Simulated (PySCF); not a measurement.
# C5H10BN2+: runs on many settings

Aim: see how C5H10BN2+ (`Bc1cn(C)[n+](C)c1`) answers to the choice of functional, basis, grid and SCF options.

Programs: PySCF 2.14.0, with density-fitted response routines of our own. Each step states its level of theory. These are calculated values for one molecule, in the gas phase or a continuum, unless marked as measured. Atoms are numbered from 0 throughout.

## 1. Starting geometry

18 atoms, charge 1, multiplicity 1; geometry from: GFN2-xTB.

Bonds of the start (Å): B0–C1 1.55, C1–C2 1.40, C2–N3 1.33, N3–C4 1.43, N3–N5 1.35, N5–C6 1.43, N5–C7 1.33, C7–C1 1.40, B0–H8 1.16, B0–H9 1.16, C2–H10 1.07, C4–H11 1.09, C4–H12 1.09, C4–H13 1.09, C6–H14 1.09, C6–H15 1.09, C6–H16 1.09, C7–H17 1.07.

## 2. Nuclear shieldings: PBE0/pcSseg-1

Job settings and geometry (Å):

```
{"job": {"kind": "nmr", "xc": "PBE0", "basis": "pcSseg-1"}, "charge": 1, "multiplicity": 1}
B      3.167954    -0.266950     0.482388
C      1.639697    -0.137136     0.254281
C      0.886704     1.028477     0.082511
N     -0.394021     0.709862    -0.093293
C     -1.513397     1.578946    -0.310468
N     -0.514390    -0.631611    -0.043820
C     -1.772675    -1.301573    -0.195235
C      0.690174    -1.159463     0.163601
H      3.630127    -1.326801     0.606084
H      3.814847     0.698471     0.521202
H      1.221924     2.047360     0.083422
H     -1.984770     1.371454    -1.272933
H     -2.256177     1.460995     0.480516
H     -1.165468     2.609498    -0.309200
H     -1.611624    -2.374320    -0.116574
H     -2.214270    -1.085934    -1.169832
H     -2.471601    -0.995873     0.585410
H      0.838206    -2.219085     0.240283
```

With the program's defaults for keys left out, this is: GIAO PBE0/pcSseg-1 NMR shielding, non-relativistic, gas phase.

On the command line:

```bash
OMP_NUM_THREADS=1 python probes_run.py task.json out
```

This one command runs all jobs of the session in turn.

The log of the run:

```text
coarse grid: 14840 points
cycle   1  E = -330.0443281206  dE =  1.679e+00  |g| = 6.343e-01  |ddm| = 3.725e+00
cycle   2  E = -329.8357679938  dE =  2.086e-01  |g| = 1.183e+00  |ddm| = 1.467e+00
cycle   3  E = -330.1474361695  dE = -3.117e-01  |g| = 7.089e-02  |ddm| = 8.691e-01
cycle   4  E = -330.1480009760  dE = -5.648e-04  |g| = 5.935e-02  |ddm| = 1.146e-01
cycle   5  E = -330.1488342224  dE = -8.332e-04  |g| = 6.940e-03  |ddm| = 4.424e-02
cycle   6  E = -330.1488444522  dE = -1.023e-05  |g| = 2.498e-03  |ddm| = 6.564e-03
cycle   7  E = -330.1488458031  dE = -1.351e-06  |g| = 6.556e-04  |ddm| = 2.257e-03
final grid: 142952 points
cycle   8  E = -330.1915018757  dE = -5.255e-05  |g| = 7.454e-03  |ddm| = 3.517e-02
cycle   9  E = -330.1915016303  dE =  2.454e-07  |g| = 7.714e-03  |ddm| = 1.275e-02
cycle  10  E = -330.1915158342  dE = -1.420e-05  |g| = 1.979e-03  |ddm| = 6.892e-03
cycle  11  E = -330.1915167215  dE = -8.873e-07  |g| = 3.450e-04  |ddm| = 1.670e-03
cycle  12  E = -330.1915167458  dE = -2.426e-08  |g| = 7.174e-05  |ddm| = 2.534e-04
cycle  13  E = -330.1915167470  dE = -1.226e-09  |g| = 2.369e-05  |ddm| = 6.904e-05
cycle  14  E = -330.1915167472  dE = -1.219e-10  |g| = 7.329e-06  |ddm| = 2.182e-05
converged SCF energy = -330.1915167472

GIAO shielding tensors (ppm)
atom      isotropic    diamagn.    paramagn.     s11        s22        s33       span
  0 B       29.097     190.347    -161.249    -38.950     -7.826    134.069    173.019
  1 C       54.188     262.166    -207.978    -13.322      6.769    169.117    182.439
  2 C       31.149     253.735    -222.586    -42.494     15.517    120.424    162.918
  3 N       44.763     333.990    -289.227    -51.183     62.789    122.684    173.867
  4 C      150.896     246.181     -95.285    130.250    136.559    185.879     55.629
  5 N       44.746     334.003    -289.257    -51.218     62.828    122.627    173.845
  6 C      150.911     246.181     -95.270    130.249    136.589    185.896     55.646
  7 C       31.114     253.763    -222.650    -42.572     15.569    120.344    162.915
  8 H       24.208      28.209      -4.001     19.153     25.941     27.529      8.376
  9 H       24.209      28.210      -4.001     19.157     25.942     27.528      8.370
 10 H       23.205      32.480      -9.275     20.048     23.390     26.177      6.128
 11 H       27.558      28.754      -1.195     22.829     25.881     33.964     11.135
 12 H       27.554      28.743      -1.190     22.817     25.907     33.938     11.121
 13 H       27.091      27.918      -0.827     21.885     26.192     33.197     11.313
 14 H       27.095      27.932      -0.837     21.881     26.203     33.201     11.319
 15 H       27.556      28.745      -1.189     22.824     25.898     33.946     11.122
 16 H       27.559      28.754      -1.195     22.830     25.885     33.963     11.133
 17 H       23.205      32.491      -9.287     20.049     23.385     26.181      6.132
```

It took 18 s on 1 thread of Intel Xeon 6975P-C, shared host; peak memory 0.83 GiB.

Shifts follow as δ = σ(reference) − σ, with reference shieldings (ppm) from runs at the same level and on the same kind of geometry: ¹H TMS 31.72, ¹³C TMS 186.9, ¹⁵N NH3 267.7, ¹¹B BF3·OEt2 100.1. The references are single molecules in the gas phase, so shifts against H2O, NH3, PH3, H3PO4 or CFCl3 are not on the usual liquid scales and can be off by tens of ppm. Atoms listed in one row are averaged.

```csv
atoms,environment,σ (ppm),δ (ppm)
"C2, C7",aromatic CH next to a ring nitrogen,31.1,155.8
C1,substituted aromatic carbon,54.2,132.7
"C4, C6",methyl carbon bonded to N,150.9,36.0
"H10, H17",hydrogen on an aromatic CH next to a ring nitrogen,23.20,8.51
"H8, H9",hydrogen on a boron bonded to C,24.21,7.51
"H11, H12, H13, H14, H15, H16",hydrogen on a methyl carbon bonded to N,27.40,4.31
B0,"boron bonded to C, 2 H",29.1,71.0
"N3, N5",nitrogen of a delocalised unit,44.8,223.0
```

Charges from the same density, by scheme (e):

```csv
atoms,Mulliken,IAO,Hirshfeld,ESP fit
B0,0.31,0.05,0.17,0.30
C1,-0.54,-0.17,-0.08,0.00
"C2, C7",0.37,0.01,0.07,-0.23
"N3, N5",-0.40,0.06,0.09,0.24
"C4, C6",-0.05,-0.33,-0.03,-0.42
```

Mayer bond orders: B0–C1 0.97, C1–C2 1.37, C2–N3 1.24, N3–C4 0.90, N3–N5 1.10, N5–C6 0.90, N5–C7 1.24, C7–C1 1.37.

Ring of atoms C1, C2, N3, N5, C7: NICS(0) -12.5, NICS(1) -11.0, NICS(1)zz -26.9 ppm (means of both faces).

## 3. Excited states and response: PBE0/def2-SVPD

Same as in step 2 but for these lines:

```diff
@@ -1,2 +1,2 @@
-{"job": {"kind": "nmr", "xc": "PBE0", "basis": "pcSseg-1"}, "charge": 1, "multiplicity": 1}
+{"job": {"kind": "uv", "xc": "PBE0", "basis": "def2-SVPD", "nstates": 6, "ntriplets": 2}, "charge": 1, "multiplicity": 1}
 B      3.167954    -0.266950     0.482388
```

With the program's defaults for keys left out, this is: TDDFT PBE0/def2-SVPD, vertical, gas phase, core orbitals frozen in the response.

The log of the run:

```text
coarse grid: 14840 points
cycle   1  E = -329.8662995386  dE =  1.603e+00  |g| = 6.297e-01  |ddm| = 7.529e+00
cycle   2  E = -329.6495400944  dE =  2.168e-01  |g| = 1.179e+00  |ddm| = 2.608e+00
cycle   3  E = -329.9699140884  dE = -3.204e-01  |g| = 6.870e-02  |ddm| = 1.462e+00
cycle   4  E = -329.9703882222  dE = -4.741e-04  |g| = 6.035e-02  |ddm| = 1.863e-01
cycle   5  E = -329.9712753808  dE = -8.872e-04  |g| = 6.397e-03  |ddm| = 8.825e-02
cycle   6  E = -329.9712845516  dE = -9.171e-06  |g| = 2.329e-03  |ddm| = 1.624e-02
final grid: 142952 points
cycle   7  E = -330.0131931281  dE = -5.655e-05  |g| = 7.878e-03  |ddm| = 2.168e-01
cycle   8  E = -330.0131901719  dE =  2.956e-06  |g| = 8.848e-03  |ddm| = 3.642e-02
cycle   9  E = -330.0132094320  dE = -1.926e-05  |g| = 1.628e-03  |ddm| = 1.652e-02
cycle  10  E = -330.0132099945  dE = -5.625e-07  |g| = 4.570e-04  |ddm| = 2.562e-03
cycle  11  E = -330.0132100383  dE = -4.384e-08  |g| = 1.243e-04  |ddm| = 7.756e-04
cycle  12  E = -330.0132100418  dE = -3.476e-09  |g| = 3.603e-05  |ddm| = 2.556e-04
cycle  13  E = -330.0132100422  dE = -3.622e-10  |g| = 8.398e-06  |ddm| = 8.602e-05
converged SCF energy = -330.0132100422

Static polarisability (au): isotropic 81.261, principal 52.312 82.841 108.631

Singlet excitations
state   eV       nm        f      main configurations
  1   5.6628    218.9   0.00003   H-2->L 0.99
  2   6.1037    203.1   0.04531   H->L+1 0.58, H-1->L 0.41
  3   6.1860    200.4   0.22992   H->L 0.94
  4   6.5415    189.5   0.00488   H-3->L 0.96
  5   6.5948    188.0   0.00153   H-2->L+1 0.96
  6   6.8307    181.5   0.13927   H-1->L 0.58, H->L+1 0.39

Triplet excitations (Tamm-Dancoff, eV): 4.6525 4.8482
```

It took 27 s on 1 thread of Intel Xeon 6975P-C, shared host; peak memory 0.99 GiB.

Frontier orbitals and where they lie:

```csv
orbital,eV,atoms
HOMO−3,-14.17,"B0 40 %, C1 24 %, H8 13 %"
HOMO−2,-13.31,"B0 44 %, H9 22 %, H8 22 %"
HOMO−1,-13.24,"N3 22 %, N5 21 %, C7 16 %"
HOMO,-12.79,"C1 34 %, C2 13 %, C7 13 %"
LUMO,-5.77,"B0 40 %, C1 17 %, C2 10 %"
LUMO+1,-5.61,"C7 20 %, C2 20 %, N5 19 %"
LUMO+2,-3.53,"C4 18 %, C6 18 %, C7 7 %"
```

With each of the 6 states as a Gaussian band of 0.4 eV half-width at 1/e, the curve within the window shown has maxima at 200 nm (ε 12,000) L/(mol cm). Beyond the last state computed it falls off for lack of states. The curve at chosen wavelengths:

| nm | ε (L/mol/cm) |
| --- | --- |
| 174 | 3284 |
| 177 | 4831 |
| 180 | 6079 |
| 183 | 6870 |
| 185 | 7247 |
| 188 | 7886 |
| 191 | 8865 |
| 194 | 10106 |
| 197 | 11189 |
| 200 | 11619 |
| 202 | 11394 |
| 205 | 10303 |
| 208 | 8556 |
| 211 | 6552 |
| 214 | 4652 |
| 217 | 3080 |
| 219 | 2257 |
| 222 | 1347 |
| 225 | 761 |
| 228 | 409 |
| 231 | 210 |
| 234 | 103 |
| 236 | 63 |
| 239 | 29 |
| 242 | 13 |
| 245 | 6 |

Further results of this job:

```csv
property,computed
polarisability (Å³),12.04
HOMO–LUMO gap (eV),7.02
−ε(HOMO) (eV),12.79
```

## 4. Nuclear shieldings: PBE0/pcSseg-1

Same as in step 3 but for these lines:

```diff
@@ -1,2 +1,2 @@
-{"job": {"kind": "uv", "xc": "PBE0", "basis": "def2-SVPD", "nstates": 6, "ntriplets": 2}, "charge": 1, "multiplicity": 1}
+{"job": {"kind": "nmr", "xc": "PBE0", "basis": "pcSseg-1", "pop": false}, "charge": 1, "multiplicity": 1}
 B      3.167954    -0.266950     0.482388
```

Level: GIAO PBE0/pcSseg-1 NMR shielding, non-relativistic, gas phase.

The log of the run:

```text
coarse grid: 14840 points
cycle   1  E = -330.0443281206  dE =  1.679e+00  |g| = 6.343e-01  |ddm| = 3.725e+00
cycle   2  E = -329.8357679938  dE =  2.086e-01  |g| = 1.183e+00  |ddm| = 1.467e+00
cycle   3  E = -330.1474361695  dE = -3.117e-01  |g| = 7.089e-02  |ddm| = 8.691e-01
cycle   4  E = -330.1480009760  dE = -5.648e-04  |g| = 5.935e-02  |ddm| = 1.146e-01
cycle   5  E = -330.1488342224  dE = -8.332e-04  |g| = 6.940e-03  |ddm| = 4.424e-02
cycle   6  E = -330.1488444522  dE = -1.023e-05  |g| = 2.498e-03  |ddm| = 6.564e-03
cycle   7  E = -330.1488458031  dE = -1.351e-06  |g| = 6.556e-04  |ddm| = 2.257e-03
final grid: 142952 points
cycle   8  E = -330.1915018757  dE = -5.255e-05  |g| = 7.454e-03  |ddm| = 3.517e-02
cycle   9  E = -330.1915016303  dE =  2.454e-07  |g| = 7.714e-03  |ddm| = 1.275e-02
cycle  10  E = -330.1915158342  dE = -1.420e-05  |g| = 1.979e-03  |ddm| = 6.892e-03
cycle  11  E = -330.1915167215  dE = -8.873e-07  |g| = 3.450e-04  |ddm| = 1.670e-03
cycle  12  E = -330.1915167458  dE = -2.426e-08  |g| = 7.174e-05  |ddm| = 2.534e-04
cycle  13  E = -330.1915167470  dE = -1.226e-09  |g| = 2.369e-05  |ddm| = 6.904e-05
cycle  14  E = -330.1915167472  dE = -1.219e-10  |g| = 7.329e-06  |ddm| = 2.182e-05
converged SCF energy = -330.1915167472

GIAO shielding tensors (ppm)
atom      isotropic    diamagn.    paramagn.     s11        s22        s33       span
  0 B       29.097     190.347    -161.249    -38.950     -7.826    134.069    173.019
  1 C       54.188     262.166    -207.978    -13.322      6.769    169.117    182.439
  2 C       31.149     253.735    -222.586    -42.494     15.517    120.424    162.918
  3 N       44.763     333.990    -289.227    -51.183     62.789    122.684    173.867
  4 C      150.896     246.181     -95.285    130.250    136.559    185.879     55.629
  5 N       44.746     334.003    -289.257    -51.218     62.828    122.627    173.845
  6 C      150.911     246.181     -95.270    130.249    136.589    185.896     55.646
  7 C       31.114     253.763    -222.650    -42.572     15.569    120.344    162.915
  8 H       24.208      28.209      -4.001     19.153     25.941     27.529      8.376
  9 H       24.209      28.210      -4.001     19.157     25.942     27.528      8.370
 10 H       23.205      32.480      -9.275     20.048     23.390     26.177      6.128
 11 H       27.558      28.754      -1.195     22.829     25.881     33.964     11.135
 12 H       27.554      28.743      -1.190     22.817     25.907     33.938     11.121
 13 H       27.091      27.918      -0.827     21.885     26.192     33.197     11.313
 14 H       27.095      27.932      -0.837     21.881     26.203     33.201     11.319
 15 H       27.556      28.745      -1.189     22.824     25.898     33.946     11.122
 16 H       27.559      28.754      -1.195     22.830     25.885     33.963     11.133
 17 H       23.205      32.491      -9.287     20.049     23.385     26.181      6.132
```

Run time: 17 s. Hardware: 1 thread of Intel Xeon 6975P-C, shared host; peak memory 0.85 GiB.

Key values: δ C2 155.8, C1 132.7, C4 36.0, B0 71.0, H10 8.51, H8 7.51 ppm (means over like atoms).

[end of part 1 of 2]
